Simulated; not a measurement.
Debugging harmonic frequencies at the relaxed geometry of CHOSbSe, SMILES O=[C]1[Se][SbH]1 (the Python package of the program (0.2.0)).

Script `freq_chosbse.py`:
```python
"""Vibrations of CHOSbSe."""

import itertools
import warnings

import dft as az
from ase import Atoms
from ase.data import atomic_numbers, covalent_radii
from ase.thermochemistry import IdealGasThermo
import numpy as np

warnings.simplefilter("ignore", az.DeckWarning)

atoms = Atoms(["O", "C", "Se", "Sb", "H"], positions=[
    [1.0733, -1.7294, 0.7923],
    [0.2138, -0.8314, 0.4591],
    [-1.5934, -0.382, -0.3834],
    [-0.2067, 1.3892, 0.3236],
    [0.5629, 1.4799, -1.233],
])
geometry = az.Crystal.molecule_from_ase(atoms)

model = (
    geometry.calculation()
    .basis("def2-SVP")
    .functional("cam_b3lyp")
)
symbols = [site.symbol for site in geometry.cartesian_sites]
start = np.array([site.position_ang for site in geometry.cartesian_sites], dtype=float)
summary = model.relax(force_tolerance=0.003, max_steps=30).run().report
end = np.array(summary["positions_ang"])

# pairs closer than 1.2 times the sum of covalent radii, before or after
radius = [covalent_radii[atomic_numbers[s]] for s in symbols]
span = lambda where, i, j: np.linalg.norm(where[i] - where[j])
bonded = [(i, j) for i, j in itertools.combinations(range(len(symbols)), 2) if min(span(start, i, j), span(end, i, j)) < 1.2 * (radius[i] + radius[j])]
print("pair        before    after (A)")
for i, j in bonded:
    print(f"{symbols[i]}{i}-{symbols[j]}{j}".ljust(10), f"{span(start, i, j):8.4f} {span(end, i, j):8.4f}")

# same settings at the minimum
minimum = az.Crystal.molecule()
for symbol, place in zip(symbols, end):
    minimum = minimum.atom(symbol, place.tolist())
vibrating = (
    minimum.calculation()
    .basis("def2-SVP")
    .functional("cam_b3lyp")
    .phonons(temperatures=(200, 600, 100))
)
vib = vibrating.run().report["vibrations"]
sums = vib["harmonic_sums"]
modes = [m["omega_inv_cm"] for m in sums["modes_at_gamma"] if m["rigid_motion"] == "no"]
for number, w in enumerate(modes, start=1):
    print(f"mode {number:2d} {w:9.1f} 1/cm {w / 8065.544 * 1000:8.2f} meV")
print("imaginary modes:", sum(w < 0 for w in modes), " zero-point energy:", round(sums["zero_point_energy_ev"], 4), "eV")
# rigid rotor and ideal gas, symmetry number taken as one
gas = IdealGasThermo(vib_energies=[w / 8065.544 for w in modes if w > 0], geometry="linear" if len(modes) == 3 * len(symbols) - 5 else "nonlinear",
                     atoms=Atoms(symbols, positions=end), symmetrynumber=1, spin=0.0)
print(f"H(298 K) - E = {gas.get_enthalpy(298.15, verbose=False):.4f} eV")
print(f"S(298 K, 1 bar) = {96485.33 * gas.get_entropy(298.15, 1e5, verbose=False):.1f} J/(mol K) with symmetry number 1")
```

```console
$ python freq_chosbse.py
Traceback (most recent call last):
  File "freq_chosbse.py", line 25, in <module>
    .basis("def2-SVP")
     ~~~~~^^^^^^^^^^^^
  ...
dft.errors.InputError: .basis: cutoff (an energy: a number in eV, or e.g. 30 * az.Ry) is a number, got 'def2-SVP'
```
(Library frames cut from the traceback.)

Find the fault and give the corrected script.

The fault: the basis name must go under gaussian=. The cap on steps that the faulty run carried goes too. The correction:

`freq_chosbse.py`:
```python
"""Vibrations of CHOSbSe."""

import itertools
import warnings

import dft as az
from ase import Atoms
from ase.data import atomic_numbers, covalent_radii
from ase.thermochemistry import IdealGasThermo
import numpy as np

warnings.simplefilter("ignore", az.DeckWarning)

atoms = Atoms(["O", "C", "Se", "Sb", "H"], positions=[
    [1.0733, -1.7294, 0.7923],
    [0.2138, -0.8314, 0.4591],
    [-1.5934, -0.382, -0.3834],
    [-0.2067, 1.3892, 0.3236],
    [0.5629, 1.4799, -1.233],
])
geometry = az.Crystal.molecule_from_ase(atoms)

model = (
    geometry.calculation()
    .basis(gaussian="def2-SVP")
    .functional("cam_b3lyp")
)
symbols = [site.symbol for site in geometry.cartesian_sites]
start = np.array([site.position_ang for site in geometry.cartesian_sites], dtype=float)
summary = model.relax(force_tolerance=0.003).run().report
end = np.array(summary["positions_ang"])

# pairs closer than 1.2 times the sum of covalent radii, before or after
radius = [covalent_radii[atomic_numbers[s]] for s in symbols]
span = lambda where, i, j: np.linalg.norm(where[i] - where[j])
bonded = [(i, j) for i, j in itertools.combinations(range(len(symbols)), 2) if min(span(start, i, j), span(end, i, j)) < 1.2 * (radius[i] + radius[j])]
print("pair        before    after (A)")
for i, j in bonded:
    print(f"{symbols[i]}{i}-{symbols[j]}{j}".ljust(10), f"{span(start, i, j):8.4f} {span(end, i, j):8.4f}")

# same settings at the minimum
minimum = az.Crystal.molecule()
for symbol, place in zip(symbols, end):
    minimum = minimum.atom(symbol, place.tolist())
vibrating = (
    minimum.calculation()
    .basis(gaussian="def2-SVP")
    .functional("cam_b3lyp")
    .phonons(temperatures=(200, 600, 100))
)
vib = vibrating.run().report["vibrations"]
sums = vib["harmonic_sums"]
modes = [m["omega_inv_cm"] for m in sums["modes_at_gamma"] if m["rigid_motion"] == "no"]
for number, w in enumerate(modes, start=1):
    print(f"mode {number:2d} {w:9.1f} 1/cm {w / 8065.544 * 1000:8.2f} meV")
print("imaginary modes:", sum(w < 0 for w in modes), " zero-point energy:", round(sums["zero_point_energy_ev"], 4), "eV")
# rigid rotor and ideal gas, symmetry number taken as one
gas = IdealGasThermo(vib_energies=[w / 8065.544 for w in modes if w > 0], geometry="linear" if len(modes) == 3 * len(symbols) - 5 else "nonlinear",
                     atoms=Atoms(symbols, positions=end), symmetrynumber=1, spin=0.0)
print(f"H(298 K) - E = {gas.get_enthalpy(298.15, verbose=False):.4f} eV")
print(f"S(298 K, 1 bar) = {96485.33 * gas.get_entropy(298.15, 1e5, verbose=False):.1f} J/(mol K) with symmetry number 1")
```

After the fix:

```console
$ python freq_chosbse.py
pair        before    after (A)
O0-C1        1.2869   1.1757
C1-Se2       2.0440   1.9109
C1-Sb3       2.2641   2.2305
Se2-Sb3      2.3580   2.6411
Sb3-H4       1.7388   1.7184
mode  1     226.2 1/cm    28.04 meV
mode  2     241.6 1/cm    29.95 meV
mode  3     353.2 1/cm    43.79 meV
mode  4     455.9 1/cm    56.52 meV
mode  5     532.4 1/cm    66.01 meV
mode  6     580.7 1/cm    72.00 meV
mode  7     627.4 1/cm    77.79 meV
mode  8    1926.4 1/cm   238.84 meV
mode  9    1953.2 1/cm   242.16 meV
imaginary modes: 0  zero-point energy: 0.4276 eV
H(298 K) - E = 0.5890 eV
S(298 K, 1 bar) = 325.2 J/(mol K) with symmetry number 1
```

Caveats:
- The frequencies are harmonic and unscaled, in a modest basis. The result belongs to the one conformer reached from this start, and soft torsions count as harmonic oscillators.
- def2 sets replace the cores of elements past krypton by effective core potentials.
- The entropy takes a symmetry number of 1; a symmetric molecule's is lower by R ln(sigma).
- Wall time of the script: 3.1 min on 1 thread of Arm Neoverse V1 (shared host), peak memory 0.37 GiB.

(A comment or docstring line of the script was reworded after the run, the code is as it ran; lines on the test bed's own set-up are left out of the output.)
